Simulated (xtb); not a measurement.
# doublet [InCNF2]− at 3 levels

Wanted: a comparison of 3 runs (GFN0-xTB, GFN1-xTB, GFN2-xTB) of doublet [InCNF2]−. 

Program for the calculation: xtb 6.7.1.

10 further runs of the same task are left out: 10 set aside as unsound or not needed.

**1. The structure to begin with**

[InCNF2]−: 5 atoms, total charge -1, spin state doublet. As SMILES of the parent species, `N#[C][In]([F])[F]`. Geometry: relaxed at PBE0-D4/def2-TZVP. That shape belongs to the parent species and isn't relaxed for this state.

Bond lengths: N1–C2 1.152 Å, C2–In3 2.072 Å, In3–F4 1.919 Å, In3–F5 1.919 Å. Angles: N1–C2–In3 180.0°, C2–In3–F4 123.5°, C2–In3–F5 123.5°, F4–In3–F5 112.9°.

**2. Energy and forces at GFN0-xTB (run 1)**

Contents of .CHRG:

```
-1
```

Contents of .UHF:

```
1
```

Contents of mol.xyz:

```xyz
5

N      1.29800    -1.59220     1.58960
C      0.72490    -0.89030     0.87860
In    -0.30600     0.37230    -0.40030
F     -1.87210    -0.15480    -1.37550
F      0.20510     2.19140    -0.73370
```

The run is started by

```
$ xtb mol.xyz --gfn 0 --grad | tee run.log
```

The log of the run:

```text
* xtb version 6.7.1
[...]
          :  # basis functions                  26          :
[...]
          :  # electrons                        27          :
[...]
 Zeroth order Hamiltonian       ...        0 min,  0.000 sec ( 13.158%)
[...]
         ::                     SUMMARY                     ::
         :::::::::::::::::::::::::::::::::::::::::::::::::::::
         :: total energy             -15.524673697168 Eh    ::
         :: gradient norm              0.088013105959 Eh/a0 ::
         :: HOMO-LUMO gap              0.767413280595 eV    ::
         ::.................................................::
         :: H0 energy                -14.298092818799 Eh    ::
         :: repulsion energy           0.108815736591 Eh    ::
         :: electrostat energy        -1.323505827334 Eh    ::
         :: -> Gsolv                   0.000000000000 Eh    ::
         ::    -> Gsasa                0.000000000000 Eh    ::
         ::    -> Gshift               0.000000000000 Eh    ::
         :: dispersion energy         -0.001105001197 Eh    ::
         :: short-range corr.         -0.010785786428 Eh    ::
         :: add. restraining           0.000000000000 Eh    ::
         :: total charge              -1.000000000000 e     ::
         :::::::::::::::::::::::::::::::::::::::::::::::::::::
[...]
        14        1.0000           -0.2960005              -8.0546 (HOMO)
        15        0.0000           -0.2677986              -7.2872 (LUMO)
[...]
     #   Z          covCN         q      C6AA      α(0)
     1   7 N        0.920    -0.862    46.125     9.824
     2   6 C        1.777     0.162    27.783     8.511
     3  49 In       2.254     0.344   329.427    37.118
     4   9 F        0.689    -0.322    12.638     4.097
     5   9 F        0.689    -0.322    12.638     4.097
[...]
     #   Z sym  total        # sym  WBO       # sym  WBO       # sym  WBO
 ---------------------------------------------------------------------------
     1   7 N    2.929 --     2 C    2.825
     2   6 C    3.505 --     1 N    2.825     3 In   0.639
     3  49 In   2.052 --     5 F    0.659     4 F    0.659     2 C    0.639
     4   9 F    0.697 --     3 In   0.659
     5   9 F    0.697 --     3 In   0.659
 ---------------------------------------------------------------------------
[...]
          | TOTAL ENERGY              -15.524673697168 Eh   |
          | GRADIENT NORM               0.088013105959 Eh/α |
          | HOMO-LUMO GAP               0.767413280595 eV   |
           -------------------------------------------------
[...]
```

Standard error:

```text
normal termination of xtb
```

It took 0.043 s on 1 thread of Intel Xeon Platinum 8488C (Sapphire Rapids), shared host.

**3. Energy and gradient at GFN1-xTB (run 2)**

Contents of mol.xyz:

```xyz
5

N      1.29800000    -1.59220000     1.58960000
C      0.72490000    -0.89030000     0.87860000
In    -0.30600000     0.37230000    -0.40030000
F     -1.87210000    -0.15480000    -1.37550000
F      0.20510000     2.19140000    -0.73370000
```

The run is started by

```
$ xtb mol.xyz -c -1 -u 1 --gfn 1 --grad > out.txt
```

The log of the run:

```text
* xtb version 6.7.1
[...]
          :  # basis functions                  26          :
[...]
          :  # electrons                        27          :
[...]
          :  Hamiltonian                  GFN1-xTB          :
[...]
          :  net charge                         -1          :
          :  unpaired electrons                  1          :
[...]
   *** convergence criteria satisfied after 9 iterations ***
[...]
         ::                     SUMMARY                     ::
         :::::::::::::::::::::::::::::::::::::::::::::::::::::
         :: total energy             -17.276906371506 Eh    ::
         :: gradient norm              0.150256152230 Eh/a0 ::
         :: HOMO-LUMO gap              0.559963253993 eV    ::
         ::.................................................::
         :: SCC energy               -17.390407199399 Eh    ::
         :: -> electrostatic           0.199864154256 Eh    ::
         :: repulsion energy           0.114648039095 Eh    ::
         :: dispersion energy         -0.001147211202 Eh    ::
         :: halogen bond corr.         0.000000000000 Eh    ::
         :: add. restraining           0.000000000000 Eh    ::
         :: total charge              -1.000000000000 e     ::
         :::::::::::::::::::::::::::::::::::::::::::::::::::::
[...]
        14        1.0000           -0.0843693              -2.2958 (HOMO)
        15        0.0000           -0.0637911              -1.7358 (LUMO)
[...]
     #   Z sym  total        # sym  WBO       # sym  WBO       # sym  WBO
 ---------------------------------------------------------------------------
     1   7 N    3.013 --     2 C    2.884     3 In   0.100
     2   6 C    3.673 --     1 N    2.884     3 In   0.603
     3  49 In   2.077 --     4 F    0.687     5 F    0.687     2 C    0.603
                             1 N    0.100
     4   9 F    0.867 --     3 In   0.687
     5   9 F    0.867 --     3 In   0.687
 ---------------------------------------------------------------------------
[...]
          | TOTAL ENERGY              -17.276906371506 Eh   |
          | GRADIENT NORM               0.150256152230 Eh/α |
          | HOMO-LUMO GAP               0.559963253993 eV   |
           -------------------------------------------------
[...]
```

Standard error:

```text
normal termination of xtb
```

It took 0.039 s on 1 thread of Intel Xeon Platinum 8488C (Sapphire Rapids), shared host.

**4. Energy and gradient at GFN2-xTB (run 3)**

Contents of struc.tmol:

```
$coord
      2.452864509764     -3.008821935629      3.003908647705  n
      1.369862467741     -1.682423168754      1.660313373096  c
     -0.578256194135      0.703545036198     -0.756457367688  in
     -3.537756277912     -0.292529604092     -2.599318284423  f
      0.387582828161      4.141145829505     -1.386492057638  f
$end
```

The run is started by

```
$ xtb struc.tmol --gfn 2 -c -1 -u 1 --grad > xtb.out 2> xtb.err
```

The log of the run:

```text
* xtb version 6.7.1
[...]
          :  # basis functions                  26          :
[...]
          :  # electrons                        27          :
[...]
          :  Hamiltonian                  GFN2-xTB          :
[...]
          :  net charge                         -1          :
          :  unpaired electrons                  1          :
[...]
   *** convergence criteria satisfied after 12 iterations ***
[...]
         ::                     SUMMARY                     ::
         :::::::::::::::::::::::::::::::::::::::::::::::::::::
         :: total energy             -15.985802182302 Eh    ::
         :: gradient norm              0.099573068107 Eh/a0 ::
         :: HOMO-LUMO gap              1.231030840713 eV    ::
         ::.................................................::
         :: SCC energy               -16.098538337804 Eh    ::
         :: -> isotropic ES            0.161754860339 Eh    ::
         :: -> anisotropic ES          0.002870945443 Eh    ::
         :: -> anisotropic XC          0.011442720262 Eh    ::
         :: -> dispersion             -0.002702448155 Eh    ::
         :: repulsion energy           0.112736155502 Eh    ::
         :: add. restraining           0.000000000000 Eh    ::
         :: total charge              -1.000000000000 e     ::
         :::::::::::::::::::::::::::::::::::::::::::::::::::::
[...]
        14        1.0000           -0.1161224              -3.1599 (HOMO)
        15                         -0.0708829              -1.9288 (LUMO)
[...]
     #   Z          covCN         q      C6AA      α(0)
     1   7 n        0.920    -0.295    27.538     7.585
     2   6 c        1.777    -0.015    31.636     9.092
     3  49 in       2.254     0.194   316.914    36.748
     4   9 f        0.689    -0.442    14.084     4.431
     5   9 f        0.689    -0.442    14.084     4.431
[...]
     #   Z sym  total        # sym  WBO       # sym  WBO       # sym  WBO
 ---------------------------------------------------------------------------
     1   7 n    3.050 --     2 c    2.891     3 in   0.131
     2   6 c    3.653 --     1 n    2.891     3 in   0.668
     3  49 in   2.597 --     5 f    0.899     4 f    0.899     2 c    0.668
                             1 n    0.131
     4   9 f    0.991 --     3 in   0.899
     5   9 f    0.991 --     3 in   0.899
 ---------------------------------------------------------------------------
[...]
molecular dipole:
                 x           y           z       tot (Debye)
 q only:        0.538      -0.654       0.706
   full:        0.450      -0.547       0.598       2.355
molecular quadrupole (traceless):
[...]
          | TOTAL ENERGY              -15.985802182302 Eh   |
          | GRADIENT NORM               0.099573068107 Eh/α |
          | HOMO-LUMO GAP               1.231030840713 eV   |
           -------------------------------------------------
[...]
```

Standard error:

```text
normal termination of xtb
```

It took 0.043 s on 1 thread of Intel Xeon Platinum 8488C (Sapphire Rapids), shared host.

**5. The series**

| run | level | energy (Eh) | HOMO energy (eV) | LUMO energy (eV) | dispersion energy (kJ/mol) | wall time |
| --- | --- | --- | --- | --- | --- | --- |
| 1 | GFN0-xTB | -15.524674 | -8.05 | -7.29 | -2.90 | 0.043 s |
| 2 | GFN1-xTB | -17.276906 | -2.30 | -1.74 | -3.01 | 0.039 s |
| 3 | GFN2-xTB | -15.985802 | -3.16 | -1.93 | -7.10 | 0.043 s |

**6. Summary of results**

| quantity | value |
| --- | --- |
| run 3: total energy | -15.98580 Eh |
| run 3: HOMO energy (partly filled) | -3.16 eV |
| run 3: LUMO energy | -1.93 eV |
| run 3: dispersion energy | -7.10 kJ/mol |
| run 3: largest force on an atom | 3.508 eV/Å |
| run 3: mean polarisability (D4 model) | 62.3 bohr³ |

Force-field and semi-empirical energies have zeros of their own, so their totals don't compare. All runs together took 0.12 s, the longest 0.043 s.
